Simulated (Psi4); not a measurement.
# GeO (SMILES [O]=[Ge]) at SCS-DLPNO-MP2/cc-pVTZ-DK (sfX2C, density fitting, density fitting for correlation, pno convergence normal)

Aim: the energy change on altering one bond length of GeO at SCS-DLPNO-MP2/cc-pVTZ-DK (sfX2C, density fitting, density fitting for correlation, pno convergence normal), from 2 runs. 

Program for the calculation: Psi4 1.11.

8 further runs of the same task are left out: 3 for a known fault of the program, 3 that didn't finish, 2 set aside as unsound or not needed.

**1. The system as given**

The species is GeO (2 atoms), meant as a singlet with charge 0. As SMILES, `[O]=[Ge]`. The shape comes from GFN2-xTB, which is rough for such elements, and wasn't checked as a minimum.

Bond lengths: O1–Ge2 1.576 Å.

**2. The energy at SCS-DLPNO-MP2/cc-pVTZ-DK (sfX2C, density fitting, density fitting for correlation, pno convergence normal)**

Contents of input.json:

```json
{
 "schema_name": "qcschema_input",
 "schema_version": 1,
 "molecule": {
  "schema_name": "qcschema_molecule",
  "schema_version": 2,
  "symbols": ["O", "Ge"],
  "geometry": [0.0, 0.0, 0.0, 0.0, 0.0, 2.97913434],
  "molecular_charge": 0,
  "molecular_multiplicity": 1,
  "fix_symmetry": "c1"
 },
 "driver": "energy",
 "model": {
  "method": "scs-dlpno-mp2",
  "basis": "cc-pVTZ-DK"
 },
 "keywords": {
  "reference": "rhf",
  "scf_type": "df",
  "freeze_core": true,
  "pno_convergence": "normal",
  "relativistic": "x2c"
 }
}
```

Run with:

```sh
$ psi4 --qcschema input.json -n 1 --memory 1600MB
```

stdout:

```text
[...]
  Running in c1 symmetry.
[...]
  Nuclear repulsion =   85.931002359564630
[...]
  Multiplicity = 1
[...]
  Nalpha       = 20
  Nbeta        = 20
[...]
    Number of basis functions: 73
[...]
    WARNING: The X2C and Dirac Hamiltonians have substatially different eigenvalues!
             This is probably caused by the recontraction of the basis set.
[...]
   @DF-RHF iter   1: -2171.27576782815504   -3.95977e+00   2.44844e-02 ADIIS/DIIS
[...]
    Orbital Energies [Eh]
    ---------------------
    Doubly Occupied:
       1A   -410.826409     2A    -53.440918     3A    -46.534637
       4A    -46.534637     5A    -46.531485     6A    -20.542359
       7A     -7.420561     8A     -5.229214     9A     -5.229214
      10A     -5.221797    11A     -1.628264    12A     -1.624416
      13A     -1.624416    14A     -1.615838    15A     -1.615838
      16A     -1.234809    17A     -0.618250    18A     -0.455104
      19A     -0.455104    20A     -0.425154
[...]
  @DF-RHF Final Energy: -2172.04289069265269
   => Energetics <=
    Nuclear Repulsion Energy =             85.9310023595646300
    One-Electron Energy =               -3198.3309398777664683
    Two-Electron Energy =                 940.3570468255494461
    Total Energy =                      -2172.0428906926526906
[...]
 Multipole Moments:
 ------------------------------------------------------------------------------------
     Multipole            Electronic (a.u.)      Nuclear  (a.u.)        Total (a.u.)
 ------------------------------------------------------------------------------------
 L = 1.  Multiply by 2.5417464519 to convert [e a0] to [Debye]
 Dipole X            :          0.0000000            0.0000000            0.0000000
 Dipole Y            :         -0.0000000            0.0000000           -0.0000000
 Dipole Z            :          4.1328413           -2.6350897            1.4977516
 Magnitude           :                                                    1.4977516
[...]
  @LMP2 iter   6:  -0.417006873698 -2.052e-08  2.840e-07
[...]
```

The result, in JSON:

```text
{
 "driver": "energy",
 "model": {
  "method": "scs-dlpno-mp2",
  "basis": "cc-pVTZ-DK"
 },
 "success": true,
 "return_result": -2172.4413667013655,
 "properties": {
  "calcinfo_nbasis": 73,
  "calcinfo_nmo": 73,
  "calcinfo_nalpha": 20,
  "calcinfo_nbeta": 20,
  "calcinfo_natom": 2,
  "nuclear_repulsion_energy": 85.93100235956463,
  "return_energy": -2172.4413667013655,
  "scf_one_electron_energy": -3198.3309398777665,
  "scf_two_electron_energy": 940.3570468255494,
  "scf_dipole_moment": [1.0148124668430945e-13, -2.6729112563958894e-16, 1.4977515604981821],
  "scf_total_energy": -2172.0428906926527,
  "scf_iterations": 11,
  "mp2_same_spin_correlation_energy": -0.11765403724340591,
  "mp2_opposite_spin_correlation_energy": -0.29938166358204865,
  "mp2_singles_energy": 0.0,
  "mp2_doubles_energy": -0.41703143129491715,
  "mp2_correlation_energy": -0.41703143129491715,
  "mp2_total_energy": -2172.4599221239478
 }
}
```

It took 4.5 s on 1 thread of INTEL XEON PLATINUM 8581C at 2.30GHz (Emerald Rapids), shared host; peak memory 0.61 GiB.

**3. The distorted shape, same level**

Contents of geo.sdf:

```

     RDKit          3D

  2  1  0  0  0  0  0  0  0  0999 V2000
    0.0000    0.0000   -0.1576 O   0  0  0  0  0  0  0  0  0  0  0  0
    0.0000    0.0000    1.5765 Ge  0  0  0  0  0  3  0  0  0  0  0  0
  2  1  3  0
M  CHG  2   1   1   2  -1
M  END
$$$$
```

Contents of run_ase.py:

```python
import numpy as np
from ase.calculators.psi4 import Psi4
from ase.io import read

a = read('geo.sdf')
calc = Psi4(atoms=a, method='scs-dlpno-mp2', basis='cc-pVTZ-DK', memory='1600MB', num_threads=1, charge=0, multiplicity=1, label='psi4-calc', reference='rhf')
calc.psi4.set_options({'scf_type': 'df', 'freeze_core': True, 'pno_convergence': 'normal', 'relativistic': 'x2c'})
a.calc = calc

print(f'energy: {a.get_potential_energy():.6f} eV')
```

Run with:

```sh
$ python run_ase.py
```

psi4-calc.dat:

```text
[...]
  Running in c1 symmetry.
[...]
  Nuclear repulsion =   78.120849969159792
[...]
  Multiplicity = 1
[...]
  Nalpha       = 20
  Nbeta        = 20
[...]
    Number of basis functions: 73
[...]
    WARNING: The X2C and Dirac Hamiltonians have substatially different eigenvalues!
             This is probably caused by the recontraction of the basis set.
[...]
   @DF-RHF iter   1: -2171.27714023775070   -4.28899e+00   2.41298e-02 DIIS/ADIIS
[...]
    Orbital Energies [Eh]
    ---------------------
    Doubly Occupied:
       1A   -410.855926     2A    -53.467525     3A    -46.561232
       4A    -46.561232     5A    -46.558612     6A    -20.540222
       7A     -7.442845     8A     -5.251394     9A     -5.251394
      10A     -5.242280    11A     -1.646549    12A     -1.646549
      13A     -1.639168    14A     -1.636513    15A     -1.636513
      16A     -1.193472    17A     -0.615284    18A     -0.420627
      19A     -0.420627    20A     -0.419650
[...]
  @DF-RHF Final Energy: -2172.02379714656581
   => Energetics <=
    Nuclear Repulsion Energy =             78.1208499691597922
    One-Electron Energy =               -3182.2740638833593039
    Two-Electron Energy =                 932.1294167676335292
    Total Energy =                      -2172.0237971465658120
[...]
 Multipole Moments:
 ------------------------------------------------------------------------------------
     Multipole            Electronic (a.u.)      Nuclear  (a.u.)        Total (a.u.)
 ------------------------------------------------------------------------------------
 L = 1.  Multiply by 2.5417464519 to convert [e a0] to [Debye]
 Dipole X            :          0.0000000            0.0000000            0.0000000
 Dipole Y            :          0.0000000            0.0000000            0.0000000
 Dipole Z            :          4.7613820           -2.8985335            1.8628485
 Magnitude           :                                                    1.8628485
[...]
  @LMP2 iter   6:  -0.433278908557 -3.215e-08  3.260e-07
[...]
```

Standard output:

```text
energy: -59115.039582 eV
```

Run time: 4.5 s. Hardware: 1 thread of INTEL XEON PLATINUM 8581C at 2.30GHz (Emerald Rapids), shared host; peak memory 0.65 GiB.

**4. Results**

Level: SCS-DLPNO-MP2/cc-pVTZ-DK (sfX2C, density fitting, density fitting for correlation, pno convergence normal), 10 core orbitals frozen.

```
                                                          quantity           value
                                         first shape: total energy  -2172.44137 Eh
                  first shape: HOMO energy (Hartree–Fock orbitals)       -11.57 eV
                  first shape: LUMO energy (Hartree–Fock orbitals)         1.07 eV
                first shape: HOMO–LUMO gap (Hartree–Fock orbitals)        12.64 eV
         first shape: correlation energy (10 core orbitals frozen)      -398.5 mEh
                                     distorted shape: total energy  -2172.43765 Eh
              distorted shape: HOMO energy (Hartree–Fock orbitals)       -11.42 eV
              distorted shape: LUMO energy (Hartree–Fock orbitals)         0.58 eV
            distorted shape: HOMO–LUMO gap (Hartree–Fock orbitals)        11.99 eV
     distorted shape: correlation energy (10 core orbitals frozen)      -413.9 mEh
energy change with the O1–Ge2 bond stretched from 1.576 to 1.734 Å        0.101 eV
```

What this shows: With the O1–Ge2 bond stretched from 1.576 to 1.734 Å the energy rises by 0.10 eV (2.3 kcal/mol). The first shape isn't relaxed at this level, so the change isn't measured from a minimum.
